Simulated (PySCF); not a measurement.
# CH3FMoO3 (SMILES C[O][Mo](=[O])(=[O])[F]): levels of theory compared

Aim: a comparison of 3 runs (B2PLYP/STO-3G, BP86/def2-SVP, TPSSh/def2-SVP) of CH3FMoO3. The job is set up through a Python script.

The results are computed with PySCF 2.14.0.

### 1 Starting point

CH3FMoO3 has 9 atoms, charge 0, and is taken as a singlet. SMILES: `C[O][Mo](=[O])(=[O])[F]`. The coordinates come from a PBE0-D4/def2-TZVP relaxation. This is one conformer, not always the lowest.

Bond lengths: C1–O2 1.410 Å, O2–Mo3 1.837 Å, Mo3–O4 1.673 Å, Mo3–O5 1.674 Å, Mo3–F6 1.849 Å, C1–H7 1.092 Å, C1–H8 1.093 Å, C1–H9 1.092 Å. Some angles: C1–O2–Mo3 137.9°, O2–Mo3–O4 108.6°, O2–Mo3–O5 109.4°, O2–Mo3–F6 110.2°, O4–Mo3–O5 108.0°, O4–Mo3–F6 110.3°, O5–Mo3–F6 110.3°, O2–C1–H7 108.9°, O2–C1–H8 111.0°, O2–C1–H9 108.6°.

### 2 A single-point energy at B2PLYP/STO-3G (run 1)

Contents of start.xyz:

```xyz
9

C      0.197300    -1.219100     0.964400
O      0.471000     0.075800     0.477700
Mo    -0.099500     1.167500    -0.884500
O     -1.179300     0.314300    -1.835400
O      1.207500     1.592000    -1.839800
F     -0.907900     2.679800    -0.194200
H      1.091400    -1.836100     0.852800
H     -0.633100    -1.674800     0.418700
H     -0.059200    -1.145700     2.023400
```

Contents of input.py:

```python
# C[O][Mo](=[O])(=[O])[F]
from pyscf import gto, dft, mp

mol = gto.M(
    atom='start.xyz',
    max_memory=1860,
    verbose=3,
    basis='sto-3g',
)

myscf = dft.RKS(mol)
myscf.xc = '0.53*HF + 0.47*B88, 0.73*LYP'
myscf.grids.level = 5
myscf.conv_tol = 1e-10
myscf.kernel()
if not myscf.converged:
    myscf = myscf.newton().run(myscf.mo_coeff, myscf.mo_occ)

pt = mp.MP2(myscf, frozen=19).run()
e_final = myscf.e_tot + 0.27 * pt.e_corr
print('PT2 part  %.8f' % (0.27 * pt.e_corr))
print('Final energy', e_final)
dip = myscf.dip_moment()
pop, q = myscf.mulliken_pop()
```

Command:

```sh
OMP_NUM_THREADS=1 python input.py
```

Standard output:

```text
converged SCF energy = -4297.37260046397
E(RMP2) = -4298.16519434378  E_corr = -0.79259387981117
E(SCS-RMP2) = -4298.12013227694  E_corr = -0.747531812965316
PT2 part  -0.21400035
Final energy -4297.586600811523
Dipole moment(X, Y, Z, Debye): -0.31678, -1.27220,  1.77535
 ** Mulliken pop  **
pop of  0 C 1s            1.99111
pop of  0 C 2s            1.19196
pop of  0 C 2px           1.04755
pop of  0 C 2py           0.83432
pop of  0 C 2pz           1.02800
pop of  1 O 1s            1.99704
pop of  1 O 2s            1.78609
pop of  1 O 2px           1.73460
pop of  1 O 2py           1.26047
pop of  1 O 2pz           1.54050
pop of  2 Mo 1s           1.99999
pop of  2 Mo 2s           1.99939
pop of  2 Mo 3s           1.99744
pop of  2 Mo 4s           2.01308
pop of  2 Mo 5s           0.35857
pop of  2 Mo 2px          2.00002
pop of  2 Mo 2py          2.00002
pop of  2 Mo 2pz          2.00002
pop of  2 Mo 3px          1.99531
pop of  2 Mo 3py          1.99568
pop of  2 Mo 3pz          1.99535
pop of  2 Mo 4px          1.95066
pop of  2 Mo 4py          1.96167
pop of  2 Mo 4pz          1.95344
pop of  2 Mo 5px          0.35047
pop of  2 Mo 5py          0.41532
pop of  2 Mo 5pz          0.35832
pop of  2 Mo 3dxy         1.97823
pop of  2 Mo 3dyz         1.97738
pop of  2 Mo 3dz^2        1.97911
pop of  2 Mo 3dxz         1.97735
pop of  2 Mo 3dx2-y2      1.97946
pop of  2 Mo 4dxy         0.77946
pop of  2 Mo 4dyz         0.74370
pop of  2 Mo 4dz^2        0.72901
pop of  2 Mo 4dxz         0.81848
pop of  2 Mo 4dx2-y2      0.79804
pop of  3 O 1s            1.99803
pop of  3 O 2s            1.90898
pop of  3 O 2px           1.44588
pop of  3 O 2py           1.38146
pop of  3 O 2pz           1.53656
pop of  4 O 1s            1.99803
pop of  4 O 2s            1.90843
pop of  4 O 2px           1.41420
pop of  4 O 2py           1.42817
pop of  4 O 2pz           1.52747
pop of  5 F 1s            1.99892
pop of  5 F 2s            1.95111
pop of  5 F 2px           1.80327
pop of  5 F 2py           1.65713
pop of  5 F 2pz           1.77795
pop of  6 H 1s            0.91424
pop of  7 H 1s            0.91926
pop of  8 H 1s            0.91427
 ** Mulliken atomic charges  **
charge of    0C =     -0.09294
charge of    1O =     -0.31871
charge of    2Mo =      0.89501
charge of    3O =     -0.27091
charge of    4O =     -0.27630
charge of    5F =     -0.18839
charge of    6H =      0.08576
charge of    7H =      0.08074
charge of    8H =      0.08573
```

Wall time 36 s (1 thread of Intel Xeon at 2.50GHz (Skylake/Cascade Lake), shared host); peak memory 0.35 GiB.

### 3 Energy and forces at BP86/def2-SVP (core potential) (run 2)

Contents of input.py:

```python
from pyscf import gto, dft

mol = gto.Mole()
mol.atom = '''
C    0.197300  -1.219100   0.964400
O    0.471000   0.075800   0.477700
Mo  -0.099500   1.167500  -0.884500
O   -1.179300   0.314300  -1.835400
O    1.207500   1.592000  -1.839800
F   -0.907900   2.679800  -0.194200
H    1.091400  -1.836100   0.852800
H   -0.633100  -1.674800   0.418700
H   -0.059200  -1.145700   2.023400
'''
mol.spin = 0
mol.max_memory = 1860
mol.ecp = {'Mo': 'def2-svp'}
mol.verbose = 4
mol.basis = 'def2-svp'
mol.build()

mf = dft.RKS(mol, xc='bp86')
mf.grids.level = 5
mf.conv_tol = 1e-10
mf.kernel()
if not mf.converged:
    mf = mf.newton().run(mf.mo_coeff, mf.mo_occ)

etot = mf.e_tot
print(f'total energy: {etot:.8f} hartree')
grad = mf.nuc_grad_method().kernel()
mf.analyze()
```

Command:

```sh
OMP_NUM_THREADS=1 python input.py
```

Standard output:

```text
PySCF version 2.14.0

[... 107 lines left out ...]
Total Energy =                        -433.640357928592039
[... 12 lines left out ...]
MO #6   energy= -2.55914494624574  occ= 2
[... 10 lines left out ...]
MO #17  energy= -0.447471218561949 occ= 2
[... 10 lines left out ...]
MO #28  energy= -0.282453003328009 occ= 2
[... 10 lines left out ...]
MO #39  energy= 0.0937115549390975 occ= 0
[... 10 lines left out ...]
MO #50  energy= 0.372834207032491  occ= 0
[... 10 lines left out ...]
MO #61  energy= 0.926665798124581  occ= 0
[... 10 lines left out ...]
MO #72  energy= 1.29017392688712   occ= 0
[... 10 lines left out ...]
MO #83  energy= 1.58481838042371   occ= 0
[... 10 lines left out ...]
MO #94  energy= 2.50007512587182   occ= 0
[... 10 lines left out ...]
MO #105 energy= 2.75962013397843   occ= 0
[... 10 lines left out ...]
MO #116 energy= 39.5724619024681   occ= 0
[... 89 lines left out ...]
pop of  5 F 1s            1.99995
pop of  5 F 2s            1.93691
pop of  5 F 3s            0.01354
pop of  5 F 2px           1.89324
pop of  5 F 2py           1.80142
pop of  5 F 2pz           1.87780
pop of  5 F 3px           0.00731
pop of  5 F 3py           0.01047
pop of  5 F 3pz           0.01001
pop of  5 F 3dxy          0.00094
pop of  5 F 3dyz          0.00090
pop of  5 F 3dz^2         0.00049
pop of  5 F 3dxz          0.00046
pop of  5 F 3dx2-y2       0.00097
pop of  6 H 1s            0.86972
pop of  6 H 2s            0.01031
pop of  6 H 2px           0.00085
pop of  6 H 2py           0.00042
pop of  6 H 2pz           0.00018
pop of  7 H 1s            0.87009
pop of  7 H 2s            0.01217
pop of  7 H 2px           0.00065
pop of  7 H 2py           0.00050
pop of  7 H 2pz           0.00044
pop of  8 H 1s            0.86871
pop of  8 H 2s            0.00996
pop of  8 H 2px           0.00015
pop of  8 H 2py           0.00019
pop of  8 H 2pz           0.00104
 ** Mulliken atomic charges  **
charge of    0C =     -0.07915
charge of    1O =     -0.69766
charge of    2Mo =      2.40601
charge of    3O =     -0.73920
charge of    4O =     -0.69018
charge of    5F =     -0.55442
charge of    6H =      0.11852
charge of    7H =      0.11615
charge of    8H =      0.11994
Dipole moment(X, Y, Z, Debye): -0.09281, -2.46174,  2.78086
```

Wall time 1.9 min (1 thread of Intel Xeon at 2.50GHz (Skylake/Cascade Lake), shared host); peak memory 1.2 GiB.

### 4 Energy and gradient at TPSSh/def2-SVP (core potential) (run 3)

Contents of job.py:

```python
# C[O][Mo](=[O])(=[O])[F]
import pyscf.grad
from pyscf import gto, dft

molecule = gto.M(
    atom=[
    ('C', (0.197300, -1.219100, 0.964400)),
    ('O', (0.471000, 0.075800, 0.477700)),
    ('Mo', (-0.099500, 1.167500, -0.884500)),
    ('O', (-1.179300, 0.314300, -1.835400)),
    ('O', (1.207500, 1.592000, -1.839800)),
    ('F', (-0.907900, 2.679800, -0.194200)),
    ('H', (1.091400, -1.836100, 0.852800)),
    ('H', (-0.633100, -1.674800, 0.418700)),
    ('H', (-0.059200, -1.145700, 2.023400)),
],
    ecp={'Mo': 'def2-svp'},
    basis='def2-svp',
    max_memory=1860,
    charge=0,
    verbose=4,
)

mf = dft.RKS(molecule)
mf.xc = 'tpssh'
mf.grids.level = 5
mf.conv_tol = 1e-10
mf.kernel()
if not mf.converged:
    mf = mf.newton().run(mf.mo_coeff, mf.mo_occ)

etot = mf.e_tot
print(f'total energy: {etot:.8f} hartree')
grad = mf.Gradients().kernel()
mf.analyze()
```

Command:

```sh
OMP_NUM_THREADS=1 python job.py
```

Standard output:

```text
PySCF version 2.14.0

[... 101 lines left out ...]
Total Energy =                        -433.504569374705170
[... 12 lines left out ...]
MO #6   energy= -2.65879836632265  occ= 2
[... 10 lines left out ...]
MO #17  energy= -0.477985344993165 occ= 2
[... 10 lines left out ...]
MO #28  energy= -0.307793186587098 occ= 2
[... 10 lines left out ...]
MO #39  energy= 0.114840453503771  occ= 0
[... 10 lines left out ...]
MO #50  energy= 0.402159533540549  occ= 0
[... 10 lines left out ...]
MO #61  energy= 0.981812979377793  occ= 0
[... 10 lines left out ...]
MO #72  energy= 1.34801098132378   occ= 0
[... 10 lines left out ...]
MO #83  energy= 1.64993343389903   occ= 0
[... 10 lines left out ...]
MO #94  energy= 2.58465241647595   occ= 0
[... 10 lines left out ...]
MO #105 energy= 2.85943387054935   occ= 0
[... 10 lines left out ...]
MO #116 energy= 39.4529698311259   occ= 0
[... 89 lines left out ...]
pop of  5 F 1s            1.99996
pop of  5 F 2s            1.93834
pop of  5 F 3s            0.01315
pop of  5 F 2px           1.90104
pop of  5 F 2py           1.80933
pop of  5 F 2pz           1.88610
pop of  5 F 3px           0.00718
pop of  5 F 3py           0.01013
pop of  5 F 3pz           0.00965
pop of  5 F 3dxy          0.00095
pop of  5 F 3dyz          0.00090
pop of  5 F 3dz^2         0.00049
pop of  5 F 3dxz          0.00045
pop of  5 F 3dx2-y2       0.00097
pop of  6 H 1s            0.87619
pop of  6 H 2s            0.01155
pop of  6 H 2px           0.00098
pop of  6 H 2py           0.00049
pop of  6 H 2pz           0.00016
pop of  7 H 1s            0.87711
pop of  7 H 2s            0.01318
pop of  7 H 2px           0.00076
pop of  7 H 2py           0.00052
pop of  7 H 2pz           0.00047
pop of  8 H 1s            0.87552
pop of  8 H 2s            0.01119
pop of  8 H 2px           0.00014
pop of  8 H 2py           0.00018
pop of  8 H 2pz           0.00124
 ** Mulliken atomic charges  **
charge of    0C =     -0.04308
charge of    1O =     -0.73192
charge of    2Mo =      2.50393
charge of    3O =     -0.76481
charge of    4O =     -0.71579
charge of    5F =     -0.57865
charge of    6H =      0.11063
charge of    7H =      0.10796
charge of    8H =      0.11172
Dipole moment(X, Y, Z, Debye): -0.09756, -2.50890,  2.81119
```

It took 2.7 min on 1 thread of Intel Xeon at 2.50GHz (Skylake/Cascade Lake), shared host; peak memory 1.2 GiB.

### 5 All runs side by side

| run | level | task | frozen core orbitals | energy (Eh) | dipole moment (D) | HOMO energy (eV) | LUMO energy (eV) | wall time |
| --- | --- | --- | --- | --- | --- | --- | --- | --- |
| 1 | B2PLYP/STO-3G | energy | 19 | -4297.586601 | 2.21 | -6.22 | 3.31 | 36 s |
| 2 | BP86/def2-SVP (core potential) | gradient | – | -433.640358 | 3.72 | -7.69 | -3.16 | 1.9 min |
| 3 | TPSSh/def2-SVP (core potential) | gradient | – | -433.504569 | 3.77 | -8.38 | -2.79 | 2.7 min |

### 6 Results

| quantity | value |
| --- | --- |
| run 3: total energy | -433.50457 Eh |
| run 3: dipole moment | 3.77 D |
| run 3: HOMO energy | -8.38 eV |
| run 3: LUMO energy | -2.79 eV |
| run 3: HOMO–LUMO gap | 5.59 eV |
| run 3: largest force on an atom | 0.900 eV/Å |

**Reading.** The dipole moment (its size) runs from 2.21 D (B2PLYP/STO-3G) to 3.77 D (TPSSh/def2-SVP). The two ends differ in method and basis and core potential. A double hybrid's value is that of its SCF part. The HOMO–LUMO gap runs from 4.53 eV (BP86/def2-SVP) to 9.53 eV (B2PLYP/STO-3G). Totals of different functionals can't be ranked against each other. Some runs of one species differ in core potentials or relativity; totals across that change don't compare. In run 1 the basis is minimal, so the values are rough. In run 1 relativity is left out where basis or elements ask for it. All runs together took 5.2 min, the longest 2.7 min.
